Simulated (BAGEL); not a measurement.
# GaH3Se (SMILES [GaH2][SeH]) at CASPT2(12,11)/6-31G(d) (density fitting with cc-pvqz-jkfit, spherical functions)

Aim: the vertical ionisation energy of GaH3Se at CASPT2(12,11)/6-31G* (density fitting with cc-pvqz-jkfit, spherical functions), from 2 runs. 

The results are computed with BAGEL 1.2.2.

1 further run of the same task is left out (it didn't finish).

**1. Starting point**

The species is GaH3Se (5 atoms), meant as a singlet with charge 0. SMILES: `[GaH2][SeH]`. The coordinates come from a PBE0-D4/def2-TZVP relaxation.

Bond lengths: Ga1–Se2 2.322 Å, Ga1–H3 1.560 Å, Ga1–H4 1.560 Å, Se2–H5 1.468 Å. Angles: Ga1–Se2–H5 93.6°, Se2–Ga1–H3 118.4°, Se2–Ga1–H4 115.1°, H3–Ga1–H4 126.5°.

**2. The energy at CASPT2(12,11)/6-31G(d) (density fitting with cc-pvqz-jkfit, spherical functions)**

input.json reads:

```json
{ "bagel": [

{
  "title": "molecule",
  "basis": "6-31gs.json",
  "df_basis": "cc-pvqz-jkfit",
  "angstrom": "true",
  "geometry": [
    { "atom": "Ga", "xyz": [      -0.491300,      -0.510600,      -0.176500 ] },
    { "atom": "Se", "xyz": [       0.747000,       1.439100,      -0.414500 ] },
    { "atom": "H", "xyz": [      -0.183900,      -1.440400,       1.037800 ] },
    { "atom": "H", "xyz": [      -1.567500,      -0.750300,      -1.280000 ] },
    { "atom": "H", "xyz": [       1.545600,       1.188600,       0.791900 ] }
  ]
},

{
  "title": "hf"
},

{
  "title": "casscf",
  "nstate": 1,
  "nact": 11,
  "nclosed": 28,
  "maxiter": 200,
  "natocc": "true"
},

{
  "title": "print",
  "file": "orbitals.molden",
  "orbitals": "true"
},

{
  "title": "smith",
  "method": "caspt2",
  "ms": "true",
  "xms": "true",
  "sssr": "true",
  "shift": 0.0,
  "ncore": 18
}

]}
```

The basis set 6-31G* is read from a file made from the Basis Set Exchange's data (not shown).

The run is started by

```console
$ BAGEL_NUM_THREADS=1 BAGEL input.json > input.out
```

The program printed:

```text
* using 1 threads per process

  ===============================================================
  ===============================================================

  *** Geometry ***

  { "atom" : "Ga", "xyz" : [     -0.928422,     -0.964894,     -0.333537 ] },
  { "atom" : "Se", "xyz" : [      1.411625,      2.719505,     -0.783291 ] },
  { "atom" : "H", "xyz" : [     -0.347521,     -2.721962,      1.961158 ] },
  { "atom" : "H", "xyz" : [     -2.962146,     -1.417862,     -2.418849 ] },
  { "atom" : "H", "xyz" : [      2.920761,      2.246128,      1.496474 ] },

  Number of auxiliary basis functions:      589

  Since a DF basis is specified, we compute 2- and 3-index integrals:
    o Being stored without compression. Storage requirement is 0.023 GB

  Number of basis functions:       70
  Number of electrons      :       68

    * METHOD: MOLECULE                             0.46

  *** RHF ***

  === Nuclear Repulsion ===
   290.5987612895

      * DIIS with orbital gradients will be used.

  === RHF iteration (6-31gs.json) ===
      0      -4324.21538434          0.00912443           0.10
      1      -4324.25911209          0.00533112           0.10
      2      -4324.26784144          0.00108093           0.10
      3      -4324.26863222          0.00028573           0.10
      4      -4324.26869475          0.00008167           0.10
      5      -4324.26869754          0.00002238           0.10
      6      -4324.26869795          0.00000701           0.10
      7      -4324.26869801          0.00000168           0.10
      8      -4324.26869801          0.00000088           0.10
      9      -4324.26869802          0.00000022           0.10
     10      -4324.26869802          0.00000008           0.10
     11      -4324.26869802          0.00000003           0.10
     12      -4324.26869802          0.00000001           0.11
     13      -4324.26869802          0.00000000           0.12
    * SCF iteration converged.

    * Permanent dipole moment:
           (    0.122424,     0.485327,    -0.287354) a.u.

    * METHOD: HF                                   1.68

  ---------------------------
      CASSCF calculation
  ---------------------------

    * nstate   :      1
    * nclosed  :     28
    * nact     :     11
    * nvirt    :     31
  === CASSCF iteration (6-31gs.json) ===

    * Using the second-order algorithm

      0  0     -4324.28071113     9.08e-04      4.60

      1  0     -4324.31231203     1.55e-03      5.68

      2  0     -4324.33584704     6.54e-04      5.89

      3  0     -4324.34317501     3.49e-04      5.98

      4  0     -4324.34478661     3.01e-04      6.04

      5  0     -4324.34529160     2.23e-04      5.94

      6  0     -4324.34549349     1.48e-04      5.94

      7  0     -4324.34557554     9.31e-05      6.04

      8  0     -4324.34561006     5.77e-05      6.11

      9  0     -4324.34562528     3.61e-05      5.81

     10  0     -4324.34563230     2.30e-05      5.84

     11  0     -4324.34563563     1.50e-05      6.06

     12  0     -4324.34563726     9.96e-06      5.78

     13  0     -4324.34563806     6.74e-06      5.84

     14  0     -4324.34563846     4.61e-06      5.81

     15  0     -4324.34563866     3.19e-06      6.05

     16  0     -4324.34563876     2.22e-06      6.51

     17  0     -4324.34563881     1.55e-06      6.12

     18  0     -4324.34563884     1.09e-06      6.52

     19  0     -4324.34563885     7.69e-07      5.93

     20  0     -4324.34563886     5.44e-07      5.95

     21  0     -4324.34563886     3.87e-07      6.01

     22  0     -4324.34563886     2.76e-07      6.14

     23  0     -4324.34563886     1.98e-07      5.88

     24  0     -4324.34563886     1.43e-07      5.96

     25  0     -4324.34563886     1.04e-07      5.83

     26  0     -4324.34563887     7.59e-08      5.92

     27  0     -4324.34563887     5.61e-08      5.89

     28  0     -4324.34563887     4.18e-08      5.87

     29  0     -4324.34563887     3.15e-08      6.09

     30  0     -4324.34563887     2.39e-08      6.54

     31  0     -4324.34563887     1.84e-08      5.94

     32  0     -4324.34563887     1.42e-08      5.82

     33  0     -4324.34563887     1.11e-08      5.80

     34  0     -4324.34563887     8.68e-09      5.92

    * Second-order optimization converged. *

     guess   0:   closed 111111.....          open ...........

  === FCI iteration ===

      0  0     -4324.26749587     6.88e-04      0.31
      1  0     -4324.33966345     2.34e-04      0.30
      2  0     -4324.34522596     6.85e-05      0.30
      3  0     -4324.34559977     2.18e-05      0.30
      4  0     -4324.34563531     6.53e-06      0.30
      5  0     -4324.34563841     2.33e-06      0.30
      6  0     -4324.34563881     8.63e-07      0.30
      7  0     -4324.34563886     3.20e-07      0.30
      8  0     -4324.34563886     1.03e-07      0.30
      9  0     -4324.34563887     3.28e-08      0.31
     10  0     -4324.34563887     1.13e-08      0.31
     11  0     -4324.34563887     3.68e-09      0.30
     12  0     -4324.34563887     1.16e-09      0.31
     13  0     -4324.34563887     4.05e-10      0.32
     14  0     -4324.34563887     1.43e-10      0.30
     15  0 *   -4324.34563887     4.67e-11      0.28

     * ci vector, state   0, <S^2> = 0.0000
       222222.....     0.9691604408
       22222.2....    -0.0597085582
       22.222..2..    -0.0513456898

    * METHOD: CASSCF                             213.59

    * METHOD: PRINT                                0.01

  === SMITH program ===

    * freezing 18 orbitals

    * Approximate memory requirement for SMITH calulation per MPI process:
      o Storage requirement for T-amplitude, lambda, and residual is 0.01 GB
      o Storage requirement for MO integrals is 0.01 GB
    * Calculating and saving rdm4f

    * Third and Fock-weighted fourth order RDM ( 1, 1) evaluation
      will be done with 3 passes

    * Zeroth order energy : state  0       -6.2640089422

    * CASPT2 iteration is performed using redundant basis

      ---- iteration ----

        0    -0.43116306     0.00649093      0.98
        1    -0.43307717     0.00092278      0.98
        2    -0.43314120     0.00013918      0.97
        3    -0.43314233     0.00002370      0.98
        4    -0.43314238     0.00000421      0.98
        5    -0.43314238     0.00000068      0.98

      -------------------

    * CASPT2 energy : state  0    -4324.7787812453
        reference weight              0.9169859202

    * METHOD: SMITH                               73.36

  ===============================================================
```

It took 4.8 min on 1 thread of Intel Xeon Platinum 8488C (Sapphire Rapids), shared host; peak memory 12 GiB.

**3. The doublet cation, same level**

calc.json reads:

```json
{ "bagel": [

{
  "title": "molecule",
  "basis": "6-31gs.json",
  "df_basis": "cc-pvqz-jkfit",
  "angstrom": true,
  "geometry": [
    { "atom": "Ga", "xyz": [   -0.491300,   -0.510600,   -0.176500 ] },
    { "atom": "Se", "xyz": [    0.747000,    1.439100,   -0.414500 ] },
    { "atom": "H", "xyz": [   -0.183900,   -1.440400,    1.037800 ] },
    { "atom": "H", "xyz": [   -1.567500,   -0.750300,   -1.280000 ] },
    { "atom": "H", "xyz": [    1.545600,    1.188600,    0.791900 ] }
  ]
},
{
  "title": "hf",
  "charge": 2
},
{
  "title": "casscf",
  "nstate": 1,
  "nact": 11,
  "nclosed": 28,
  "charge": 1,
  "nspin": 1,
  "maxiter": 200,
  "natocc": true
},
{
  "title": "print",
  "file": "orbitals.molden",
  "orbitals": true
},
{
  "title": "smith",
  "method": "caspt2",
  "ms": true,
  "xms": true,
  "sssr": true,
  "shift": 0.0,
  "ncore": 18
}

]}
```

The basis set 6-31G* is read from a file made from the Basis Set Exchange's data (not shown).

The run is started by

```console
$ BAGEL_NUM_THREADS=1 BAGEL calc.json > calc.out
```

The program printed:

```text
* using 1 threads per process

  ===============================================================
  ===============================================================

  *** Geometry ***

  { "atom" : "Ga", "xyz" : [     -0.928422,     -0.964894,     -0.333537 ] },
  { "atom" : "Se", "xyz" : [      1.411625,      2.719505,     -0.783291 ] },
  { "atom" : "H", "xyz" : [     -0.347521,     -2.721962,      1.961158 ] },
  { "atom" : "H", "xyz" : [     -2.962146,     -1.417862,     -2.418849 ] },
  { "atom" : "H", "xyz" : [      2.920761,      2.246128,      1.496474 ] },

  Number of auxiliary basis functions:      589

  Since a DF basis is specified, we compute 2- and 3-index integrals:
    o Being stored without compression. Storage requirement is 0.023 GB

  Number of basis functions:       70
  Number of electrons      :       68

    * METHOD: MOLECULE                             0.41

  *** RHF ***

  === Nuclear Repulsion ===
   290.5987612895

      * DIIS with orbital gradients will be used.

  === RHF iteration (6-31gs.json) ===
      0      -4322.93520207          0.01599934           0.12
      1      -4322.97388231          0.02020994           0.11
      2      -4323.21838844          0.00871668           0.11
      3      -4323.28418908          0.00301202           0.11
      4      -4323.29040244          0.00082505           0.11
      5      -4323.29112747          0.00024501           0.11
      6      -4323.29117383          0.00005078           0.11
      7      -4323.29117741          0.00002537           0.10
      8      -4323.29117946          0.00002283           0.10
      9      -4323.29118206          0.00002150           0.10
     10      -4323.29119090          0.00001658           0.11
     11      -4323.29120073          0.00001144           0.10
     12      -4323.29120178          0.00000719           0.10
     13      -4323.29120267          0.00000275           0.11
     14      -4323.29120273          0.00000115           0.11
     15      -4323.29120273          0.00000085           0.10
     16      -4323.29120274          0.00000074           0.11
     17      -4323.29120274          0.00000056           0.10
     18      -4323.29120275          0.00000026           0.10
     19      -4323.29120275          0.00000016           0.10
     20      -4323.29120275          0.00000011           0.10
     21      -4323.29120275          0.00000008           0.10
     22      -4323.29120275          0.00000007           0.11
     23      -4323.29120275          0.00000006           0.10
     24      -4323.29120275          0.00000004           0.11
     25      -4323.29120275          0.00000003           0.11
     26      -4323.29120275          0.00000002           0.11
     27      -4323.29120275          0.00000002           0.11
     28      -4323.29120275          0.00000002           0.15
     29      -4323.29120275          0.00000001           0.17
     30      -4323.29120275          0.00000001           0.13
    * SCF iteration converged.

    * Permanent dipole moment:
           (   -1.204580,    -1.271790,    -0.333206) a.u.

    * METHOD: HF                                   3.74

  ---------------------------
      CASSCF calculation
  ---------------------------

    * nstate   :      1
    * nclosed  :     28
    * nact     :     11
    * nvirt    :     31
  === CASSCF iteration (6-31gs.json) ===

    * Using the second-order algorithm

      0  0     -4323.96331221     9.53e-03      8.46

      1  0     -4323.99584496     1.06e-03      8.19

      2  0     -4324.01237351     6.32e-04      7.43

      3  0     -4324.02367258     5.13e-04      7.65

      4  0     -4324.02796850     2.71e-04      6.87

      5  0     -4324.02874519     1.29e-04      7.03

      6  0     -4324.02901434     1.17e-04      6.26

      7  0     -4324.02941301     1.50e-04      6.25

      8  0     -4324.02998193     1.40e-04      6.90

      9  0     -4324.03036170     8.87e-05      6.82

     10  0     -4324.03048031     4.60e-05      6.75

     11  0     -4324.03050815     2.30e-05      6.85

     12  0     -4324.03051577     1.24e-05      6.83

     13  0     -4324.03051844     7.39e-06      6.75

     14  0     -4324.03051955     4.75e-06      7.25

     15  0     -4324.03052006     3.18e-06      7.22

     16  0     -4324.03052030     2.19e-06      7.06

     17  0     -4324.03052042     1.52e-06      6.72

     18  0     -4324.03052048     1.07e-06      7.18

     19  0     -4324.03052051     7.60e-07     10.01

     20  0     -4324.03052053     5.44e-07      9.97

     21  0     -4324.03052053     3.92e-07      7.12

     22  0     -4324.03052054     2.85e-07      7.07

     23  0     -4324.03052054     2.09e-07      6.56

     24  0     -4324.03052054     1.55e-07      6.52

     25  0     -4324.03052054     1.16e-07      8.42

     26  0     -4324.03052054     8.75e-08     10.48

     27  0     -4324.03052054     6.65e-08      7.07

     28  0     -4324.03052054     5.10e-08      6.22

     29  0     -4324.03052054     3.93e-08      6.05

     30  0     -4324.03052054     3.05e-08      5.87

     31  0     -4324.03052054     2.38e-08      5.60

     32  0     -4324.03052054     1.86e-08      7.22

     33  0     -4324.03052054     1.46e-08      6.79

     34  0     -4324.03052054     1.15e-08      5.66

     35  0     -4324.03052054     9.09e-09      6.84

    * Second-order optimization converged. *

     guess   0:   closed 11111......          open .....1.....

  === FCI iteration ===

      0  0     -4323.95214485     7.24e-04      0.39
      1  0     -4324.02518860     2.25e-04      0.39
      2  0     -4324.03019956     5.80e-05      0.36
      3  0     -4324.03049555     1.59e-05      0.37
      4  0     -4324.03051778     5.48e-06      0.36
      5  0     -4324.03052025     1.85e-06      0.37
      6  0     -4324.03052052     5.39e-07      0.37
      7  0     -4324.03052054     1.56e-07      0.39
      8  0     -4324.03052054     4.95e-08      0.38
      9  0     -4324.03052054     1.62e-08      0.37
     10  0     -4324.03052054     5.00e-09      0.37
     11  0     -4324.03052054     1.47e-09      0.38
     12  0     -4324.03052054     4.54e-10      0.39
     13  0     -4324.03052054     1.44e-10      0.38
     14  0 *   -4324.03052054     5.42e-11      0.35

     * ci vector, state   0, <S^2> = 0.7500
       22222a.....     0.9712001532
       2222.a2....     0.1000219943
       22.22a.2...     0.0788036705

    * METHOD: CASSCF                             264.38

    * METHOD: PRINT                                0.01

  === SMITH program ===

    * freezing 18 orbitals

    * Approximate memory requirement for SMITH calulation per MPI process:
      o Storage requirement for T-amplitude, lambda, and residual is 0.01 GB
      o Storage requirement for MO integrals is 0.01 GB
    * Calculating and saving rdm4f

    * Third and Fock-weighted fourth order RDM ( 1, 1) evaluation
      will be done with 3 passes

    * Zeroth order energy : state  0       -8.4910487504

    * CASPT2 iteration is performed using redundant basis

      ---- iteration ----

        0    -0.40795741     0.00586864      1.71
        1    -0.40963546     0.00083324      1.78
        2    -0.40969399     0.00013668      1.70
        3    -0.40969549     0.00002535      1.33
        4    -0.40969554     0.00000446      1.55
        5    -0.40969555     0.00000079      1.84

      -------------------

    * CASPT2 energy : state  0    -4324.4402160878
        reference weight              0.9262061574

    * METHOD: SMITH                              109.33

  ===============================================================
```

Wall time 6.3 min (1 thread of Intel Xeon Platinum 8488C (Sapphire Rapids), shared host); peak memory 12 GiB.

**4. What came out**

Level: CASPT2(12,11)/6-31G* (density fitting with cc-pvqz-jkfit, spherical functions), 18 core orbitals frozen.

| quantity | value |
| --- | --- |
| singlet GaH3Se: total energy | -4324.77878 Eh |
| doublet cation: total energy | -4324.44022 Eh |
| vertical ionisation energy (to the doublet cation) | 9.213 eV |

What this shows: The vertical ionisation energy comes to 9.21 eV (212 kcal/mol).
